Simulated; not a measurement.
# Hf2Os: the cost of one run

Computed with an electronic-structure code (DFT PBE, scalar-relativistic, plane waves, PAW, unless a step's input says otherwise).

## Step 1: The starting structure

It takes space group P6_3/mmc (No. 194, hexagonal). Conventional cell: a = 3.081 Å, b = 3.081 Å, c = 11.984 Å, α = 90.00°, β = 90.00°, γ = 120.00°. Around Hf (site symmetry 3m) lie 3 Os at 2.31 Å. Around Os (site symmetry -6m2) lie 6 Hf at 2.31 Å.

Coordinates:

```cif
data_structure
_symmetry_space_group_name_H-M 'P 1'
_symmetry_Int_Tables_number 1
_cell_length_a 3.0811
_cell_length_b 3.0811
_cell_length_c 11.9841
_cell_angle_alpha 90.000
_cell_angle_beta 90.000
_cell_angle_gamma 120.000
_cell_volume 98.52
loop_
_atom_site_label
_atom_site_type_symbol
_atom_site_fract_x
_atom_site_fract_y
_atom_site_fract_z
_atom_site_occupancy
Hf1 Hf 0.33333 0.66667 0.62750 1
Hf2 Hf 0.66667 0.33333 0.12750 1
Hf3 Hf 0.33333 0.66667 0.87250 1
Hf4 Hf 0.66667 0.33333 0.37250 1
Os1 Os 0.33333 0.66667 0.25000 1
Os2 Os 0.66667 0.33333 0.75000 1
```

(A quick probe on a coarse mesh, which set the mesh and smearing, is not shown.)

## Step 3: A loose first relaxation

The input, input.yaml:

```yaml
crystal:
  lattice:
    - [3.0810712307, 0.0, 0.0]
    - [-1.5405356154, 2.6682859567, 0.0]
    - [0.0, 0.0, 11.9841036343]
  atoms:
    - { symbol: Hf, position: [0.3333333333, 0.6666666667, 0.6275] }
    - { symbol: Hf, position: [0.6666666667, 0.3333333333, 0.1275] }
    - { symbol: Hf, position: [0.3333333333, 0.6666666667, 0.8725] }
    - { symbol: Hf, position: [0.6666666667, 0.3333333333, 0.3725] }
    - { symbol: Os, position: [0.3333333333, 0.6666666667, 0.25] }
    - { symbol: Os, position: [0.6666666667, 0.3333333333, 0.75] }
basis:
  ecutwfc: 420
kpoints:
  mp_grid: { grid: [6, 6, 2] }
hamiltonian:
  xc: pbe
scf:
  occupations: { method: gaussian, width: 0.1 }
  lower_state_search: "off"
output:
  forces: true
  stress: true
  eigenvalues: true
relax:
  adjacent_minimum: "off"
  f_tol: 0.04
  max_steps: 70
  cell: { stress_tol: 0.4 }
```

The run is started by

```bash
dft run input.yaml --threads 1 --pin off --max-ram 2560MiB --backend cpu --events-out ev --progress --plain --runs-dir out
```

**Question.** How long does this run take on 1 thread of Intel Xeon 6975P-C (Granite Rapids), shared host, and how much memory does it need?

About 36 s, with a peak of 0.53 GiB.
